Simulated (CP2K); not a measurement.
**CHBrClF (bromochlorofluoromethane) at PM3**

What is the energy change on altering one bond length of CHBrClF (bromochlorofluoromethane) at PM3? 

The results are computed with CP2K 2026.2.

7 further runs of the same task are left out: 2 that didn't finish, 5 set aside as unsound or not needed.

### Step 1. The molecule

CHBrClF: 5 atoms, total charge 0, spin state singlet. SMILES: `FC(Cl)Br`. Geometry: relaxed at PBE0-D4/def2-TZVP.

Bond lengths: F1–C2 1.339 Å, C2–Cl3 1.753 Å, C2–Br4 1.934 Å, C2–H5 1.087 Å. Angles: F1–C2–Cl3 109.8°, F1–C2–Br4 109.3°, Cl3–C2–Br4 111.8°, F1–C2–H5 109.9°, Cl3–C2–H5 108.8°, Br4–C2–H5 107.2°.

### Step 2. A single-point energy at PM3

Input file mol.inp:

```
&GLOBAL
   PROJECT_NAME mol
   RUN_TYPE ENERGY
   PRINT_LEVEL MEDIUM
&END GLOBAL

&FORCE_EVAL
   METHOD QUICKSTEP
   &DFT
      CHARGE 0
      MULTIPLICITY 1
      &QS
         METHOD PM3
         EPS_DEFAULT 1.0E-10
         &SE
            &COULOMB
               CUTOFF [angstrom] 50
               RC_RANGE [angstrom] 0
            &END COULOMB
            &EXCHANGE
               CUTOFF [angstrom] 50
               RC_RANGE [angstrom] 0
            &END EXCHANGE
         &END SE
      &END QS
      &POISSON
         PERIODIC NONE
         POISSON_SOLVER ANALYTIC
      &END POISSON
      &SCF
         SCF_GUESS ATOMIC
         EPS_SCF 1.0E-06
         MAX_SCF 30
         &OT ON
            MINIMIZER DIIS
            PRECONDITIONER FULL_ALL
         &END OT
         &OUTER_SCF
            EPS_SCF 1.0E-06
            MAX_SCF 8
         &END OUTER_SCF
      &END SCF
      &PRINT
         &MOMENTS
            PERIODIC F
            REFERENCE COM
            MAX_MOMENT 1
         &END MOMENTS
         &MO_CUBES
            NLUMO 1
            NHOMO -1
            WRITE_CUBE F
         &END MO_CUBES
         &HIRSHFELD OFF
         &END HIRSHFELD
      &END PRINT
   &END DFT
   &SUBSYS
      &CELL
         ABC [angstrom] 10.7 10.1 10.5
         PERIODIC NONE
      &END CELL
      &COORD
         F      4.849900     5.183600     6.491350
         C      5.368400     5.120500     5.258350
         Cl     6.714900     3.998400     5.237450
         Br     3.985100     4.605700     4.008650
         H      5.725600     6.101600     4.956150
      &END COORD
   &END SUBSYS
&END FORCE_EVAL
```

The run is started by

```console
OMP_NUM_THREADS=1 cp2k.psmp -i mol.inp > mol.out 2>&1
```

The program printed (excerpt; [...] marks lines left out):

```text
CP2K| version string:                                       CP2K version 2026.2
[...]
 GLOBAL| Method name                                                        CP2K
[...]
 GLOBAL| Run type                                                         ENERGY
[...]
                             - Atoms:                                          5
[...]
                             - Spherical basis functions:                     17
[...]
 Number of electrons:                                                         26
[...]
     1 OT DIIS     0.15E+00    0.0     0.41165618       -43.2131236643 -4.32E+01
[...]
     6 OT DIIS     0.15E+00    0.0     0.00000077       -45.7370831668 -4.04E-10
  *** SCF run converged in     6 steps ***
  Core-core repulsion energy [eV]:                           1485.93790828519604
  Core Hamiltonian energy [eV]:                             -2048.45768257372720
  Two-electron integral energy [eV]:                        -1364.09910448533492
  Electronic energy [eV]:                                   -2730.50723481639443
  Total energy [eV]:                                        -1244.56932653119861
  Atomic reference energy [eV]:                              1242.46092876837974
  Heat of formation [kcal/mol]:                               -48.62081131037112
[...]
 SE_DIPOLE| Moment [Debye]         -0.74287439      -0.80459097       0.48741058
 SE_DIPOLE| Derivative [a.u.]       0.00000000       0.00000000       0.00000000
 *** WARNING in qs_scf_post_se.F:140 :: Printing of MO cube files not ***
 *** implemented for Semi-Empirical method.                           ***
 ENERGY| Total FORCE_EVAL ( QS ) energy [hartree]            -45.737083166806038
[...]
```

Wall time 0.52 s (1 thread of Arm Neoverse V1, shared host).

### Step 3. The distorted shape at the same level

Input file molecule.inp:

```
&FORCE_EVAL
 METHOD QUICKSTEP
 &DFT
  CHARGE 0
  MULTIPLICITY 1
  &QS
   METHOD PM3
   EPS_DEFAULT 1.0E-10
   &SE
    &COULOMB
     CUTOFF [angstrom] 50
     RC_RANGE [angstrom] 0
    &END COULOMB
    &EXCHANGE
     CUTOFF [angstrom] 50
     RC_RANGE [angstrom] 0
    &END EXCHANGE
   &END SE
  &END QS
  ! isolated system
  &POISSON
   PERIODIC NONE
   POISSON_SOLVER ANALYTIC
  &END POISSON
  &SCF
   SCF_GUESS ATOMIC
   EPS_SCF 1.0E-06
   MAX_SCF 30
   &OT ON
    MINIMIZER DIIS
    PRECONDITIONER FULL_ALL
   &END OT
   &OUTER_SCF
    EPS_SCF 1.0E-06
    MAX_SCF 8
   &END OUTER_SCF
  &END SCF
  &PRINT
   &MOMENTS
    PERIODIC F
    REFERENCE COM
    MAX_MOMENT 1
   &END MOMENTS
   &MO_CUBES
    NLUMO 1
    NHOMO -1
    WRITE_CUBE F
   &END MO_CUBES
   &HIRSHFELD OFF
   &END HIRSHFELD
  &END PRINT
 &END DFT
 &SUBSYS
  &CELL
   ABC [angstrom] 10.7 10.4 10.5
   PERIODIC NONE
  &END CELL
  &COORD
   F      4.849900     5.186454     6.491350
   C      5.368400     5.123355     5.258350
   Cl     6.714900     4.001254     5.237450
   Br     3.985100     4.608554     4.008650
   H      5.832746     6.398746     4.865502
  &END COORD
 &END SUBSYS
&END FORCE_EVAL
&GLOBAL
 PROJECT molecule
 RUN_TYPE ENERGY
 PRINT_LEVEL MEDIUM
&END GLOBAL
```

The run is started by

```console
OMP_NUM_THREADS=1 cp2k.psmp -i molecule.inp -o molecule.out
```

The program printed (excerpt; [...] marks lines left out):

```text
CP2K| version string:                                       CP2K version 2026.2
[...]
 GLOBAL| Method name                                                        CP2K
[...]
 GLOBAL| Run type                                                         ENERGY
[...]
                             - Atoms:                                          5
[...]
                             - Spherical basis functions:                     17
[...]
 Number of electrons:                                                         26
[...]
     1 OT DIIS     0.15E+00    0.0     0.41254470       -43.2215614394 -4.32E+01
[...]
     5 OT DIIS     0.15E+00    0.0     0.00000080       -45.7083337332 -3.95E-10
  *** SCF run converged in     5 steps ***
  Core-core repulsion energy [eV]:                           1468.61852875083287
  Core Hamiltonian energy [eV]:                             -2047.06053740310108
  Two-electron integral energy [eV]:                        -1330.69001200835987
  Electronic energy [eV]:                                   -2712.40554340728113
  Total energy [eV]:                                        -1243.78701465644826
  Atomic reference energy [eV]:                              1242.46092876837974
  Heat of formation [kcal/mol]:                               -30.58026947388077
[...]
 SE_DIPOLE| Moment [Debye]         -0.81005972      -0.98697617       0.50601729
 SE_DIPOLE| Derivative [a.u.]       0.00000000       0.00000000       0.00000000
 *** WARNING in qs_scf_post_se.F:140 :: Printing of MO cube files not ***
 *** implemented for Semi-Empirical method.                           ***
 ENERGY| Total FORCE_EVAL ( QS ) energy [hartree]            -45.708333733154511
[...]
```

Run time: 0.5 s. Hardware: 1 thread of Arm Neoverse V1, shared host.

### Step 4. Summary of results

At PM3:

| quantity | value |
| --- | --- |
| first shape: total energy | -45.73708 Eh |
| first shape: dipole moment | 1.20 D |
| first shape: heat of formation | -48.6 kcal/mol |
| distorted shape: total energy | -45.70833 Eh |
| distorted shape: dipole moment | 1.37 D |
| distorted shape: heat of formation | -30.6 kcal/mol |
| energy change with the C2–H5 bond stretched from 1.087 to 1.413 Å | 0.782 eV |

What this shows: With the C2–H5 bond stretched from 1.087 to 1.413 Å the energy rises by 0.78 eV (18.0 kcal/mol). The first shape isn't relaxed at this level, so the change isn't measured from a minimum.
